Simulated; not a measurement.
A first try at a geometry optimisation of C2H6AlNS, SMILES NC[C]([AlH2])=S, using the program through its Python package.

`opt.py`
```python
# -*- coding: utf-8 -*-
"""Minimum-energy structure of C2H6AlNS."""

import itertools

import dft as az
from ase.data import atomic_numbers, covalent_radii
import numpy as np

mol = (
    az.Crystal.molecule()
    .atom("N", [-0.5656, 1.544, 0.4526])
    .atom("C", [-0.938, 0.1619, 0.4415])
    .atom("C", [0.287, -0.6481, 0.6005])
    .atom("Al", [1.4472, -1.1915, -0.9659])
    .atom("S", [0.8691, -0.8959, 1.9038])
    .atom("H", [-0.0916, 1.8221, -0.4404])
    .atom("H", [-1.4881, 2.1195, 0.3923])
    .atom("H", [-1.6131, -0.0355, 1.2589])
    .atom("H", [-1.4311, -0.0939, -0.4702])
    .atom("H", [0.8466, -0.8582, -2.4058])
    .atom("H", [2.7431, -1.9814, -0.7468])
)

setup = (
    mol
    .basis(gaussian="def2-SVP")  # atom-centred Gaussian functions
    .functional("PBE0")
)
symbols = [site.symbol for site in mol.cartesian_sites]
start = np.array([site.position_ang for site in mol.cartesian_sites], dtype=float)
def progress(event):
    if event["event"] == "relax_step":
        row = event["data"]
        print(f"step {row['step']:3d}  E = {row['lagrangian_ev']:.6f} eV  largest force component {row['allowed_force_max_ev_ang']:.4f} eV/A")


data = setup.relax(force_tolerance=0.01, max_steps=30).session().plan().execute(on_event=progress).report
end = np.array(data["positions_ang"])

print("reference energy %16.6f eV" % data["reference_energy_ev"])
print("total energy     %16.6f eV" % data["free_energy_ev"])
print("occupied orbitals outside the frozen core (up, down):", data["n_occupied"], " frozen:", data["n_frozen"], " virtual:", data["n_virtual"])

# pairs closer than 1.2 times the sum of covalent radii, before or after
radius = [covalent_radii[atomic_numbers[s]] for s in symbols]
span = lambda where, i, j: np.linalg.norm(where[i] - where[j])
bonded = [(i, j) for i, j in itertools.combinations(range(len(symbols)), 2) if min(span(start, i, j), span(end, i, j)) < 1.2 * (radius[i] + radius[j])]
print("pair        before    after (A)")
for i, j in bonded:
    print(f"{symbols[i]}{i}-{symbols[j]}{j}".ljust(10), f"{span(start, i, j):8.4f} {span(end, i, j):8.4f}")

charges = data["charge_distribution"]
dipole = np.array(charges["dipole_moment_e_ang"]) * 4.803205
print("dipole (D): {:.3f} {:.3f} {:.3f}, length {:.3f}".format(*dipole, np.linalg.norm(dipole)))
print("atom  Mulliken   Lowdin")
for symbol, m, l in zip(symbols, charges["mulliken_charges_e"], charges["lowdin_charges_e"]):
    print(f"{symbol:4s} {m:9.3f} {l:8.3f}")
with open("c2h6alns_opt.xyz", "w") as handle:
    handle.write(f"{len(symbols)}\nrelaxed C2H6AlNS\n")
    handle.writelines(f"{s:2s} {x:11.6f} {y:11.6f} {z:11.6f}\n" for s, (x, y, z) in zip(symbols, end))
```

`python opt.py` gives:
```text
Traceback (most recent call last):
  File "opt.py", line 27, in <module>
    .basis(gaussian="def2-SVP")  # atom-centred Gaussian functions
     ^^^^^
AttributeError: 'Crystal' object has no attribute 'basis'
```

Why does it end like this?

The fault: settings are called on the crystal, without .calculation(). The correction:

```diff
--- before
+++ after
@@ -25,3 +25,3 @@
 setup = (
-    mol
+    mol.calculation()
     .basis(gaussian="def2-SVP")  # atom-centred Gaussian functions
@@ -37,3 +37,3 @@
 
-data = setup.relax(force_tolerance=0.01, max_steps=30).session().plan().execute(on_event=progress).report
+data = setup.relax(force_tolerance=0.01, max_steps=100).session().plan().execute(on_event=progress).report
 end = np.array(data["positions_ang"])
```

After the fix:

`python opt.py` gives:
```text
step   1  E = -21071.788138 eV  largest force component 11.0666 eV/A
step   2  E = -21072.792177 eV  largest force component 4.3689 eV/A
step   3  E = -21073.027042 eV  largest force component 0.8060 eV/A
step   4  E = -21073.051830 eV  largest force component 0.3218 eV/A
step   5  E = -21073.073493 eV  largest force component 0.6948 eV/A
step   6  E = -21073.104030 eV  largest force component 0.8060 eV/A
step   7  E = -21073.147215 eV  largest force component 0.8477 eV/A
step   8  E = -21073.205914 eV  largest force component 0.7315 eV/A
step   9  E = -21073.282861 eV  largest force component 0.4219 eV/A
step  10  E = -21073.346681 eV  largest force component 0.3269 eV/A
step  11  E = -21073.411106 eV  largest force component 0.3476 eV/A
step  12  E = -21073.471125 eV  largest force component 0.3523 eV/A
step  13  E = -21073.504791 eV  largest force component 0.3813 eV/A
step  14  E = -21073.544378 eV  largest force component 0.3568 eV/A
step  15  E = -21073.645346 eV  largest force component 0.4637 eV/A
step  16  E = -21073.775832 eV  largest force component 0.5730 eV/A
step  17  E = -21073.939600 eV  largest force component 0.5680 eV/A
step  18  E = -21074.057135 eV  largest force component 0.4640 eV/A
step  19  E = -21074.037295 eV  largest force component 1.0413 eV/A
step  20  E = -21074.114444 eV  largest force component 0.1502 eV/A
step  21  E = -21074.114757 eV  largest force component 0.1892 eV/A
step  22  E = -21074.119450 eV  largest force component 0.1318 eV/A
step  23  E = -21074.120774 eV  largest force component 0.0248 eV/A
step  24  E = -21074.120892 eV  largest force component 0.0303 eV/A
step  25  E = -21074.120944 eV  largest force component 0.0054 eV/A
step  26  E = -21074.120973 eV  largest force component 0.0092 eV/A
reference energy    -21074.121003 eV
total energy        -21074.121003 eV
occupied orbitals outside the frozen core (up, down): [27, 27]  frozen: 0  virtual: [81, 81]
pair        before    after (A)
N0-C1        1.4314   1.4922
N0-Al3       3.6806   2.1135
N0-H5        1.0486   1.0201
N0-H6        1.0890   1.0192
C1-C2        1.4772   1.5175
C1-H7        1.0784   1.1027
C1-H8        1.0676   1.1030
C2-Al3       2.0236   2.0219
C2-S4        1.4487   1.6200
Al3-H9       1.5953   1.5972
Al3-H10      1.5334   1.5980
dipole (D): -2.459 5.095 -0.250, length 5.663
atom  Mulliken   Lowdin
N       -0.330    0.243
C        0.122   -0.033
C       -0.384   -0.352
Al       0.585    0.122
S       -0.125    0.164
H        0.174    0.039
H        0.169    0.035
H        0.091    0.034
H        0.075    0.015
H       -0.190   -0.134
H       -0.188   -0.133
```

`c2h6alns_opt.xyz`, as written:
```text
11
relaxed C2H6AlNS
N    -0.225802    1.001607   -0.366408
C    -0.798022    0.137336    0.706984
C    -0.082196   -1.190212    0.539323
Al    1.253733   -0.448550   -0.784750
S    -0.531366   -2.549205    1.298233
H    -0.878633    1.126916   -1.140131
H     0.034881    1.932412   -0.043161
H    -0.551346    0.569644    1.690949
H    -1.897007    0.063714    0.648385
H     1.115419   -0.823268   -2.331223
H     2.625840    0.122606   -0.197702
```

Notes:
- Total energies depend on the basis set; only differences at equal settings carry meaning.
- The end point is the stationary point reached from this start; no frequency run checks that it is a minimum, and the basis set is modest.
- The Löwdin charges here are taken after orthogonalising the functions within each atom; they differ from plain Löwdin charges, and their signs can be unphysical.
- The bonding changed during the relaxation, so the end is another isomer than the start names.
- Hardware and time: 2.9 min on 1 thread of Arm Neoverse V1, with other jobs on the host, peak memory 0.32 GiB.

(A comment or docstring line of the script was reworded after the run, the code is as it ran; lines on the test bed's own set-up are left out of the output.)
